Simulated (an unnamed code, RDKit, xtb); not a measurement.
**C3H6BeLi: from the formula to a structure**

Given the formula C3H6BeLi (odd number of electrons) and nothing else, which arrangement of the atoms is the most stable in the gas at 298.15 K, and what are its properties?

Plan: many cheap relaxations first (GFN2-xTB), then density-functional screening, relaxation at r2SCAN-D4/def2-SVP, vibrations and a final energy. The numbers are computed, not measured.

5 further runs of the same task are left out: 1 that didn't finish, 4 set aside as unsound or not needed.

## 1. Candidates

All bonding patterns within simple valence rules are listed by program: one Lewis structure each, at most two rings and one unusual centre or charged pair. O–O, O–halogen and N–halogen bonds and N–N–N chains are not drawn. That gives 64 candidates.

c023 [BeH][C+]([CH2])[Li-][CH3]; c024 [CH2+][Li-][Be][CH]C; c025 [BeH][CH2][CH][Li-][CH2+]; c029 [Li][C@H]([CH2])[CH2][BeH]; c034 [Li][CH]C[CH2][BeH]; c046 [Be][CH2][Li-][CH+]C; c118 [Be][CH+][Li-][CH2]C; c140 [Li][CH2]C[CH][BeH]; c148 [Li][CH2][Be][CH2][CH2]; c172 [Li][CH2][C@H]([BeH])[CH2]; c179 [Li][CH][C@H]([BeH])C; c183 [BeH][CH2][Li-][CH+][CH2]; c213 [Be][CH2][CH+][Li-][CH3]; c279 [Li][CH2][CH2][Be][CH2]; c319 [Li][C]([BeH])([CH2])C; c333 [Be][C+](C)[Li-][CH3]; c337 [Li][Be][C](C)C; c353 [BeH][C@H]([CH2])[Li-][CH2+]; c371 [Li][C]([Be])(C)C; c392 [Li][Be][CH2][CH]C; c436 [CH2][CH+][Li-][Be][CH3]; c441 [BeH][C](C)[Li-][CH2+]; c458 [Li][CH2][C]([BeH])C; c465 [Li][CH][Be][CH2]C; c468 [Li][Be-]([CH3])[CH+][CH2]; c469 [Be][Li-][CH+]CC; c518 [Li][Be-]([CH2+])[CH]C; c530 [Li][C@H](C)[CH][BeH]; c531 [BeH][CH+][Li-][CH2][CH2]; c538 [Li][C]([BeH])CC; c550 [Li][CH2]C[CH2][Be]; c554 [Li][C@H]([BeH])C[CH2]; c560 [CH2][Be][Li-][CH+]C; c562 [BeH][CH][CH2][Li-][CH2+]; c564 [BeH][Li-][CH+]C[CH2]; c585 [Li][CH2][CH][CH2][BeH]; c611 [Be][CH2][CH2][Li-][CH2+]; c612 [Li][C@H]([Be])CC; c614 [Li][CH2][Be][CH]C; c658 [Li][C](C)[CH2][BeH]; and 24 more.

Candidates are built by distance geometry, with a force field where one applies, in up to four conformers (letters a to d). 16 starts with atoms placed at random are added, to find patterns that the rules miss.

## 2. Cheap relaxation of all starts

All 192 starts are relaxed the same way. One of them, c538c (enumerated, embedded by distance geometry and UFF), in full:

start.xyz reads:

```xyz
11
c538c
C     -0.166672     0.638288     0.058963
C     -0.914316    -0.081629    -1.408604
C      0.445365     0.479839    -2.214698
Be    -0.428861     2.211906     0.037396
Li     1.095770    -0.235199     0.980163
H      0.880703     2.626664     0.411489
H     -0.952246    -1.088280    -1.199090
H     -1.648741     0.380363    -1.571660
H      0.099489    -0.069774    -3.400158
H      1.454026     0.170138    -1.649538
H      0.409399     1.367567    -2.368388
```

Launch:

```console
xtb start.xyz --gfn 2 --opt --uhf 1
```

The log of the run, shortened:

```text
* xtb version 6.7.1
[...]
          :  # basis functions                  26          :
[...]
          :  # electrons                        21          :
[...]
          :  Hamiltonian                  GFN2-xTB          :
[...]
          :  net charge                          0          :
          :  unpaired electrons                  1          :
[...]
   *** convergence criteria satisfied after 32 iterations ***
[...]
   *** GEOMETRY OPTIMIZATION CONVERGED AFTER 44 ITERATIONS ***
[...]
   *** convergence criteria satisfied after 3 iterations ***
[...]
         ::                     SUMMARY                     ::
         :::::::::::::::::::::::::::::::::::::::::::::::::::::
         :: total energy             -10.294508492275 Eh    ::
         :: gradient norm              0.000220894824 Eh/a0 ::
         :: HOMO-LUMO gap              1.873241823606 eV    ::
         ::.................................................::
         :: SCC energy               -10.438735200236 Eh    ::
         :: -> isotropic ES           -0.017901238929 Eh    ::
         :: -> anisotropic ES          0.013416241402 Eh    ::
         :: -> anisotropic XC         -0.000757796771 Eh    ::
         :: -> dispersion             -0.005289232397 Eh    ::
         :: repulsion energy           0.144226707961 Eh    ::
         :: add. restraining           0.000000000000 Eh    ::
         :: total charge               0.000000000000 e     ::
         :::::::::::::::::::::::::::::::::::::::::::::::::::::
[...]
        11        1.0013           -0.2557255              -6.9586 (HOMO)
        12                         -0.1868851              -5.0854 (LUMO)
[...]
          | TOTAL ENERGY              -10.294508492275 Eh   |
          | GRADIENT NORM               0.000220894824 Eh/α |
          | HOMO-LUMO GAP               1.873241823606 eV   |
           -------------------------------------------------
[...]
```

## 3. Distinct minima at GFN2-xTB

174 of the 192 relaxations converged; 104 ended on a minimum already found. 70 distinct structures remain, the lowest 22 here:

| label | start | SMILES after | spin | energy (kcal/mol) | note |
| --- | --- | --- | --- | --- | --- |
| c029b | drawn | [Li][BeH]12[CH2][CH]1[CH2]2 ‡ | doublet | 0.0 | bonds changed |
| c168 | random | [CH2][CH][CH]1[Li][H][BeH]1 ‡ | doublet | 1.9 | H-bridged |
| c585c | drawn | [Li]1[BeH][CH2][CH][CH2]1 ‡ | doublet | 2.6 |  |
| c845 | random | [H]1[LiH]2[CH2][C]23[BeH][CH]13 ‡ | doublet | 3.6 |  |
| c172b | drawn | [Li]1[BeH]2[CH2][CH]1[CH2]2 ‡ | doublet | 3.7 | bonds changed |
| c179c | drawn | [H]1[CH2][CH][CH]2[BeH][Li]12 ‡ | doublet | 5.4 | bonds changed |
| c564a | drawn | [H]1[Li][BeH][CH]2[CH2][CH]12 ‡ | doublet | 5.5 | bonds changed |
| c319a | drawn | [CH2][C]1([CH3])[Li][BeH]1 ‡ | doublet | 7.3 | bonds changed |
| c773 | random | [CH2][C]1[LiH][BeH2][CH]1 ‡ | doublet | 7.4 |  |
| c029c | drawn | [Li][CH]12[CH2][BeH]1[CH2]2 ‡ | doublet | 7.8 | bonds changed |
| c965b | drawn and random | [CH3][CH][CH]1[Li][BeH]1 ‡ | doublet | 8.2 | bonds changed |
| c172c | drawn | [H]1[Li][CH2][CH]2[BeH][CH]12 ‡ | doublet | 9.1 | bonds changed |
| c242 | random | [H]1[CH]2[BeH]3[C]24[LiH]12[H][CH]324 ‡ | doublet | 9.9 |  |
| c179a | drawn | [CH3][CH]1[BeH]2[Li][CH]21 ‡ | doublet | 13.5 | bonds changed |
| c732b | drawn | [H]1[Li][CH]2[BeH][CH]2[CH2]1 ‡ | doublet | 17.1 | bonds changed |
| c954b | drawn | [Li]1[Be]2[CH2][CH2][CH2]12 ‡ | doublet | 19.3 | bonds changed |
| c458a | drawn | [BeH][C]1[CH2][H][Li][CH2]1 ‡ | doublet | 19.6 | bonds changed |
| c179b | drawn | [CH3][CH]12[Li][CH]1[BeH]2 ‡ | doublet | 21.0 | bonds changed |
| c658a | drawn | [CH3][C]12[Li][CH2]1[BeH]2 ‡ | doublet | 21.4 | bonds changed |
| c451 | random | [CH2][C]12[Be][LiH]1[CH3]2 ‡ | doublet | 22.6 |  |
| c554c | drawn | [H]1[Li]2[BeH]3[CH]1[CH2][CH]23 ‡ | doublet | 24.7 | bonds changed |
| c034b | drawn | [CH2]1[CH]2[Li]3[BeH]2[CH2]13 ‡ | doublet | 24.7 | bonds changed |

‡ marks the bonded skeleton alone, with all bonds drawn single: no Lewis structure was assigned that passes a check against the bond lengths.

GFN2-xTB has no spin polarisation, so it can't rank spin states and is rough for open shells.

## 4. Single points on the low minima

A choice of the minima (the low ones first, few conformers of a pattern, up to a cap) and the lowest that fell apart get a single point at r2SCAN-D4/def2-SVP on the tight-binding geometry, and one at HF/STO-3G for comparison. Within 40 kcal/mol but not screened, among others: c458a, c179b, c658a, c451, c554c, c034b, c392c, c767b, c530b, c034a and 8 more. The first, c029b:

input.yaml reads:

```yaml
crystal:
  periodic: [false, false, false]
  atoms:
    - symbol: C
      position_ang: [-1.002653, -0.825984, 1.631004]
    - symbol: C
      position_ang: [-0.254652, -0.023574, 2.481773]
    - symbol: C
      position_ang: [-1.161062, -0.491291, 0.283004]
    - symbol: Be
      position_ang: [-1.774706, 0.853912, 1.559853]
    - symbol: Li
      position_ang: [-0.114339, 1.820264, 0.615632]
    - symbol: H
      position_ang: [-1.720353, -1.502791, 2.072886]
    - symbol: H
      position_ang: [0.680907, 0.381323, 2.089032]
    - symbol: H
      position_ang: [-0.181307, -0.305790, 3.521538]
    - symbol: H
      position_ang: [-0.256254, -0.171841, -0.242549]
    - symbol: H
      position_ang: [-1.769088, -1.146791, -0.324368]
    - symbol: H
      position_ang: [-2.981958, 1.031655, 2.044533]
basis:
  gaussian:
    orbitals: def2-SVP
magnetization:
  spin_polarized: true
  initial_magnetization: 1
hamiltonian:
  xc: r2scan
  dispersion: d4
scf:
  lower_state_search: "off"
```

Launch:

```console
dft run input.yaml --threads 2 --pin off --max-ram 4350MiB --events-out events.jsonl --progress --plain --runs-dir runs
```

The log of the run, shortened:

```text
Warning: RAYON_NUM_THREADS=2 ignored (pool sized by the plan → 2); use --threads N
Functional definition: r2SCAN
  name "r2SCAN"
[...]
1092 factors; their error is unknown
[...]
mean field -3807.23066845 eV, -139.9131464320 hartree, gradient 3.6e-6 eV, S^2 0.759132; 0 other end points of the search recorded, 0 dependent functions left out
reference -3807.23068880 eV, -139.9131471796 hartree; 16, 15 occupied and 74, 75 virtual orbitals, 1092 factors
Total energy: -3807.28227620 eV, -139.9150429816 hartree
Checks for a lower state left out: stability, starts, cluster_reference, orbital_swaps, neighbouring_geometries, increment
```

It took 3.6 s on 2 threads of Arm Neoverse V1, shared host.

Relative energies in kcal/mol, each column from its lowest structure that stays in one piece:

| label | SMILES | spin | GFN2-xTB | HF/STO-3G | r2SCAN-D4/def2-SVP |
| --- | --- | --- | --- | --- | --- |
| c168 | [CH2][CH][CH]1[Li][H][BeH]1 ‡ | doublet | 1.9 | 10.2 | 0.0 |
| c965b | [CH3][CH][CH]1[Li][BeH]1 ‡ | doublet | 8.2 | 0.0 | 0.7 |
| c179c | [H]1[CH2][CH][CH]2[BeH][Li]12 ‡ | doublet | 5.4 | 3.7 | 1.5 |
| c319a | [CH2][C]1([CH3])[Li][BeH]1 ‡ | doublet | 7.3 | 2.3 | 1.6 |
| c172c | [H]1[Li][CH2][CH]2[BeH][CH]12 ‡ | doublet | 9.1 | 26.8 | 3.1 |
| c029c | [Li][CH]12[CH2][BeH]1[CH2]2 ‡ | doublet | 7.8 | 28.8 | 5.7 |
| c585c | [Li]1[BeH][CH2][CH][CH2]1 ‡ | doublet | 2.6 | 19.8 | 6.8 |
| c029b | [Li][BeH]12[CH2][CH]1[CH2]2 ‡ | doublet | 0.0 | 35.0 | 8.7 |
| c732b | [H]1[Li][CH]2[BeH][CH]2[CH2]1 ‡ | doublet | 17.1 | 25.8 | 9.8 |
| c564a | [H]1[Li][BeH][CH]2[CH2][CH]12 ‡ | doublet | 5.5 | 18.3 | 11.0 |
| c954b | [Li]1[Be]2[CH2][CH2][CH2]12 ‡ | doublet | 19.3 | 20.6 | 12.6 |
| c172b | [Li]1[BeH]2[CH2][CH]1[CH2]2 ‡ | doublet | 3.7 | 37.1 | 14.0 |
| c179a | [CH3][CH]1[BeH]2[Li][CH]21 ‡ | doublet | 13.5 | 28.5 | 16.0 |
| c664 | [CH2][CH][Be]1[Li][CH]1.[H][H] ‡ | doublet | 112.2 | 81.3 | 52.2 |
| c845 | [H]1[LiH]2[CH2][C]23[BeH][CH]13 ‡ | doublet | 3.6 | 72.0 | 64.1 |
| c242 | [H]1[CH]2[BeH]3[C]24[LiH]12[H][CH]324 ‡ | doublet | 9.9 | 74.7 | 65.7 |
| c773 | [CH2][C]1[LiH][BeH2][CH]1 ‡ | doublet | 7.4 | 104.2 | 91.3 |

‡ marks the bonded skeleton alone, with all bonds drawn single: no Lewis structure was assigned that passes a check against the bond lengths.

Measured from c168, GFN2-xTB misplaces c773 by 86 kcal/mol against r2SCAN-D4/def2-SVP, so minima dropped on its energies alone could hide the lowest isomer.

## 5. A second chance for lost patterns

Some ordinary bonding patterns rearranged or fell apart under GFN2-xTB. Their starts are relaxed at r2SCAN-D4/def2-SVP instead (label ending in r). The first, c034ar:

input.yaml reads:

```yaml
basis:
  gaussian:
    orbitals: def2-SVP
crystal:
  periodic: [false, false, false]
  atoms:
    - {symbol: C, position_ang: [-1.836793, -0.022905, 3.229050]}
    - {symbol: C, position_ang: [-1.380468, 1.278011, 2.550749]}
    - {symbol: C, position_ang: [0.077087, 1.332684, 2.515837]}
    - {symbol: Be, position_ang: [0.258013, -0.426610, 1.296473]}
    - {symbol: Li, position_ang: [-1.084830, -1.621698, 2.104288]}
    - {symbol: H, position_ang: [-2.892504, -0.053528, 3.279594]}
    - {symbol: H, position_ang: [-1.814618, 1.300319, 1.515454]}
    - {symbol: H, position_ang: [-1.785245, 2.162035, 3.165852]}
    - {symbol: H, position_ang: [0.583414, 1.369739, 3.482973]}
    - {symbol: H, position_ang: [0.432578, 2.269352, 1.921304]}
    - {symbol: H, position_ang: [1.059101, -0.454341, 1.258080]}
magnetization:
  spin_polarized: true
  initial_magnetization: 1
hamiltonian:
  xc: {name: r2SCAN}
  dispersion: d4
relax:
  f_tol: 0.01
```

Launch:

```console
dft run input.yaml --threads 2 --pin off --max-ram 4350MiB --events-out events.jsonl --progress --plain --runs-dir runs
```

The log of the run, shortened:

```text
Warning: RAYON_NUM_THREADS=2 ignored (pool sized by the plan → 2); use --threads N
[...]
Functional definition: r2SCAN
  name "r2SCAN"
[...]
1092 factors; their error is unknown
[...]
mean field -3796.68240549 eV, -139.5255049182 hartree, gradient 2.7e-5 eV, S^2 1.263711; 6 other end points of the search recorded, 0 dependent functions left out
[...]
reference -3796.68243277 eV, -139.5255059206 hartree; 16, 15 occupied and 74, 75 virtual orbitals, 1092 factors
[...]
Atom 6 at    -2.026271     2.022893     1.978566 Å, force     0.000546    -0.001555     0.002501 eV/Å
Atom 7 at    -1.684476     1.726153     3.674887 Å, force     0.000740    -0.000467    -0.002950 eV/Å
Atom 8 at     0.687748     1.983079     3.249940 Å, force    -0.001410     0.001799    -0.003873 eV/Å
Atom 9 at     0.342130     2.287614     1.540664 Å, force     0.001083    -0.000999     0.000390 eV/Å
Atom 10 at     0.702202    -1.382399     1.743877 Å, force    -0.000725    -0.000051     0.001705 eV/Å
Dipole moment:    -0.588088    -1.010685    -0.052751 e Å
```

Wall time 2.3 min (2 threads of Arm Neoverse V1, shared host).

Energies at r2SCAN-D4/def2-SVP after that relaxation, from the lowest structure of the screen (which was not relaxed at this level):

| label | SMILES | spin | energy (kcal/mol) |
| --- | --- | --- | --- |
| c034ar | [H]1[Li][CH]2[CH2][CH2][Be]12 ‡ | doublet | -1.3 |
| c148ar | [Li][CH2][Be]1[CH2][CH2]1 ‡ | doublet | 4.5 |

‡ marks the bonded skeleton alone, with all bonds drawn single: no Lewis structure was assigned that passes a check against the bond lengths.

## 6. Refinement at r2SCAN-D4/def2-SVP

6 candidates are relaxed at r2SCAN-D4/def2-SVP (chosen among the lowest in one piece). The first, c034ar:

input.yaml reads:

```yaml
crystal:
  periodic: [false, false, false]
  atoms:
    - symbol: C
      position_ang: [-1.640256, -0.064017, 2.444026]
    - symbol: C
      position_ang: [-1.381112, 1.414398, 2.650642]
    - symbol: C
      position_ang: [0.141781, 1.592191, 2.373846]
    - symbol: Be
      position_ang: [0.137051, -0.108349, 2.076966]
    - symbol: Li
      position_ang: [-0.969328, -1.965159, 1.986302]
    - symbol: H
      position_ang: [-2.693734, -0.373346, 2.599937]
    - symbol: H
      position_ang: [-2.026271, 2.022893, 1.978566]
    - symbol: H
      position_ang: [-1.684476, 1.726153, 3.674887]
    - symbol: H
      position_ang: [0.687748, 1.983079, 3.249940]
    - symbol: H
      position_ang: [0.342130, 2.287614, 1.540664]
    - symbol: H
      position_ang: [0.702202, -1.382399, 1.743877]
basis:
  gaussian:
    orbitals: def2-SVP
magnetization:
  spin_polarized: true
  initial_magnetization: 1
hamiltonian:
  xc: {name: r2SCAN}
  dispersion: d4
relax:
  f_tol: 0.003
```

Launch:

```console
dft run input.yaml --threads 2 --pin off --max-ram 4350MiB --events-out events.jsonl --progress --plain --runs-dir runs
```

The log of the run, shortened:

```text
Warning: RAYON_NUM_THREADS=2 ignored (pool sized by the plan → 2); use --threads N
[...]
Functional definition: r2SCAN
  name "r2SCAN"
[...]
1092 factors; their error is unknown
[...]
mean field -3807.66327433 eV, -139.9290444046 hartree, gradient 6.1e-5 eV, S^2 0.755816; 0 other end points of the search recorded, 0 dependent functions left out
[...]
reference -3807.66329594 eV, -139.9290451988 hartree; 16, 15 occupied and 74, 75 virtual orbitals, 1092 factors
[...]
Atom 6 at    -2.025798     2.021499     1.976971 Å, force    -0.000159     0.000442    -0.000425 eV/Å
Atom 7 at    -1.685318     1.727508     3.673606 Å, force     0.000199     0.000012     0.000579 eV/Å
Atom 8 at     0.686847     1.985546     3.250365 Å, force     0.000002     0.000105     0.000884 eV/Å
Atom 9 at     0.343005     2.285750     1.540448 Å, force    -0.000346    -0.000267    -0.000182 eV/Å
Atom 10 at     0.702041    -1.382469     1.743672 Å, force    -0.000034     0.000203    -0.000421 eV/Å
Dipole moment:    -0.588656    -1.009624    -0.056676 e Å
```

Wall time 25 s (2 threads of Arm Neoverse V1, shared host).

Energy change by step (eV): 0.0000, 0.0000, 0.0000, 0.0000.

After the run. Bond lengths: C1–C2 1.515 Å, C2–C3 1.558 Å, C1–Be4 1.816 Å, C3–Be4 1.726 Å, C1–Li5 2.067 Å, C1–H6 1.109 Å, C2–H7 1.113 Å, C2–H8 1.113 Å, C3–H9 1.104 Å, C3–H10 1.104 Å, Be4–H11 1.433 Å, Li5–H11 1.787 Å. Some angles: C1–C2–C3 104.8°, C2–C1–Be4 83.3°, C2–C1–Li5 150.7°, Be4–C1–Li5 67.4°, C2–C3–Be4 85.2°, C1–Be4–C3 86.8°, Be4–H11–Li5 83.7°, C1–C2–H7 110.6°, C1–C2–H8 110.6°, C3–C2–H7 113.4°.

## 7. The relaxed candidates

| label | spin | r2SCAN-D4/def2-SVP (kcal/mol) | r2SCAN-D4/def2-SVP, relaxed (kcal/mol) | time | note |
| --- | --- | --- | --- | --- | --- |
| c179c | doublet | 1.5 | 0.0 | 78 s | rearranged to [H]1[CH2][CH]2[CH]3[BeH][Li]132 ‡ |
| c168 | doublet | 0.0 | 0.7 | 72 s | rearranged to [H]1[BeH][CH]2[CH][CH2][Li]12 ‡ |
| c965b | doublet | 0.7 | 2.3 | 88 s | rearranged to [CH3][CH]1[Li]2[BeH][CH]21 ‡ |
| c319a | doublet | 1.6 | 4.7 | 1.8 min | rearranged to [CH3][C]12[BeH][Li]1[CH2]2 ‡ |
| c172c | doublet | 3.1 | 6.8 | 99 s | rearranged to [H]1[Li]23[CH2][CH]24[BeH][CH]134 ‡ |
| c034ar | doublet | -1.3 | 9.6 | 25 s |  |

‡ marks the bonded skeleton alone, with all bonds drawn single: no Lewis structure was assigned that passes a check against the bond lengths.

c179c: Bond lengths: C1–C2 1.395 Å, C2–C3 1.505 Å, C1–Be4 1.670 Å, C1–Li5 2.119 Å, C2–Li5 2.092 Å, C1–H6 1.107 Å, C2–H7 1.099 Å, Be4–H8 1.346 Å, C3–H9 1.106 Å, C3–H10 1.101 Å, C3–H11 1.129 Å. Some angles: C1–C2–C3 121.3°, C1–C2–Li5 71.7°, C3–C2–Li5 81.7°, C2–C1–Be4 132.1°, C2–C1–Li5 69.6°, Be4–C1–Li5 86.8°, C1–Li5–C2 38.7°, C1–C2–H7 121.8°, C3–C2–H7 116.6°, Li5–C2–H7 122.8°.

c168: Bond lengths: C1–C2 1.413 Å, C1–C3 1.399 Å, C2–Be4 1.779 Å, C2–Li5 2.177 Å, C3–H6 1.093 Å, C3–H7 1.100 Å, Be4–H8 1.457 Å, Li5–H8 1.734 Å, C2–H9 1.103 Å, C1–H10 1.102 Å, Be4–H11 1.366 Å. Some angles: C1–C2–Be4 130.0°, C1–C2–Li5 74.7°, Be4–C2–Li5 70.9°, C2–C1–C3 123.9°, Be4–H8–Li5 92.7°, C1–C2–H9 112.5°, Be4–C2–H9 117.5°, Li5–C2–H9 135.0°, C2–C1–H10 120.3°, C3–C1–H10 115.8°.

c965b: Bond lengths: C1–C2 1.402 Å, C2–C3 1.504 Å, C1–Be4 1.660 Å, C1–Li5 2.093 Å, C2–Li5 2.164 Å, Be4–H6 1.347 Å, C1–H7 1.113 Å, C2–H8 1.108 Å, C3–H9 1.105 Å, C3–H10 1.103 Å, C3–H11 1.108 Å. Some angles: C1–C2–C3 124.9°, C1–C2–Li5 68.1°, C3–C2–Li5 124.8°, C2–C1–Be4 136.4°, C2–C1–Li5 73.5°, Be4–C1–Li5 88.5°, C1–Li5–C2 38.4°, C1–C2–H8 118.5°, C3–C2–H8 114.8°, Li5–C2–H8 90.6°.

c319a: Bond lengths: C1–C2 1.393 Å, C1–C3 1.525 Å, C1–Be4 1.685 Å, C1–Li5 2.148 Å, C2–Li5 2.124 Å, Be4–H6 1.348 Å, C2–H7 1.105 Å, C2–H8 1.101 Å, C3–H9 1.106 Å, C3–H10 1.105 Å, C3–H11 1.103 Å. Some angles: C1–C2–Li5 71.9°, C2–C1–C3 116.3°, C2–C1–Be4 129.3°, C2–C1–Li5 70.1°, C3–C1–Be4 114.4°, C3–C1–Li5 119.2°, Be4–C1–Li5 84.6°, C1–Li5–C2 38.1°, C1–C2–H7 121.0°, C1–C2–H8 122.2°.

## 8. Harmonic analysis of the finalists

The lowest few in one piece go on as finalists (c172c, c034ar drop out). Harmonic vibrations at r2SCAN-D4/def2-SVP test each finalist and give the zero-point energy and the thermal terms. The first, c179c:

input.yaml reads:

```yaml
crystal:
  periodic: [false, false, false]
  atoms:
    - {symbol: C, position_ang: [-0.387100, -0.131421, 2.507009]}
    - {symbol: C, position_ang: [-1.683883, -0.313668, 2.027654]}
    - {symbol: C, position_ang: [-1.982677, -0.296936, 0.552920]}
    - {symbol: Be, position_ang: [1.059747, 0.180815, 1.733971]}
    - {symbol: Li, position_ang: [-1.106181, 1.655858, 1.624705]}
    - {symbol: H, position_ang: [-0.320137, -0.189210, 3.610692]}
    - {symbol: H, position_ang: [-2.519182, -0.564128, 2.696169]}
    - {symbol: H, position_ang: [2.278467, 0.211813, 1.162315]}
    - {symbol: H, position_ang: [-1.577848, -1.181878, 0.026377]}
    - {symbol: H, position_ang: [-3.058632, -0.240653, 0.324984]}
    - {symbol: H, position_ang: [-1.475696, 0.551325, 0.006500]}
basis:
  gaussian:
    orbitals: def2-SVP
total_charge: 0
magnetization:
  spin_polarized: true
  initial_magnetization: 1
hamiltonian:
  xc: {name: r2SCAN}
  dispersion: d4
scf:
  lower_state_search: "off"
phonons: {}
```

Launch:

```console
dft run input.yaml --threads 2 --pin off --max-ram 4350MiB --events-out events.jsonl --progress --plain --runs-dir runs
```

The log of the run, shortened:

```text
Warning: RAYON_NUM_THREADS=2 ignored (pool sized by the plan → 2); use --threads N
Functional definition: r2SCAN
  name "r2SCAN"
[...]
1092 factors; their error is unknown
[...]
mean field -3808.08356228 eV, -139.9444897019 hartree, gradient 3.8e-6 eV, S^2 0.760289; 0 other end points of the search recorded, 0 dependent functions left out
[...]
reference -3808.08359622 eV, -139.9444909492 hartree; 16, 15 occupied and 74, 75 virtual orbitals, 1092 factors
[...]
Atom 10 at    -1.475696     0.551325     0.006500 Å, force     0.000447    -0.000373    -0.000083 eV/Å
Dipole moment:    -0.931738     0.553603    -0.035933 e Å
Vibrations: 143.84 178.38 234.45 286.21 369.81 412.15 488.46 495.21 585.20 639.93 798.60 870.68 943.48 1001.89 1023.31 1175.69 1317.32 1402.78 1407.63 1450.22 1498.33 2108.13 2758.21 3019.60 3051.00 3111.76 3129.17 cm⁻¹, zero-point energy 2.101624 eV
Checks for a lower state left out: stability, starts, cluster_reference, orbital_swaps, neighbouring_geometries, increment
```

Wall time 3 min (2 threads of Arm Neoverse V1, shared host).

## 9. Zero-point energy and free-energy terms

At 298.15 K and 1 atm, ideal gas, rigid rotor and harmonic oscillator:

| label | SMILES | spin | point group | lowest mode (cm⁻¹) | zero-point (kcal/mol) | G − E (kcal/mol) |
| --- | --- | --- | --- | --- | --- | --- |
| c179c | [H]1[CH2][CH]2[CH]3[BeH][Li]132 ‡ | doublet | C1 | 144 | 48.5 | 29.7 |
| c168 | [H]1[BeH][CH]2[CH][CH2][Li]12 ‡ | doublet | C1 | 144 | 46.0 | 27.4 |
| c965b | [CH3][CH]1[Li]2[BeH][CH]21 ‡ | doublet | C1 | 128 | 48.1 | 28.9 |
| c319a | [CH3][C]12[BeH][Li]1[CH2]2 ‡ | doublet | C1 | 104 | 48.1 | 28.9 |

Chiral structures get −RT ln 2 for their mirror image.

‡ marks the bonded skeleton alone, with all bonds drawn single: no Lewis structure was assigned that passes a check against the bond lengths.

[end of part 1 of 2]
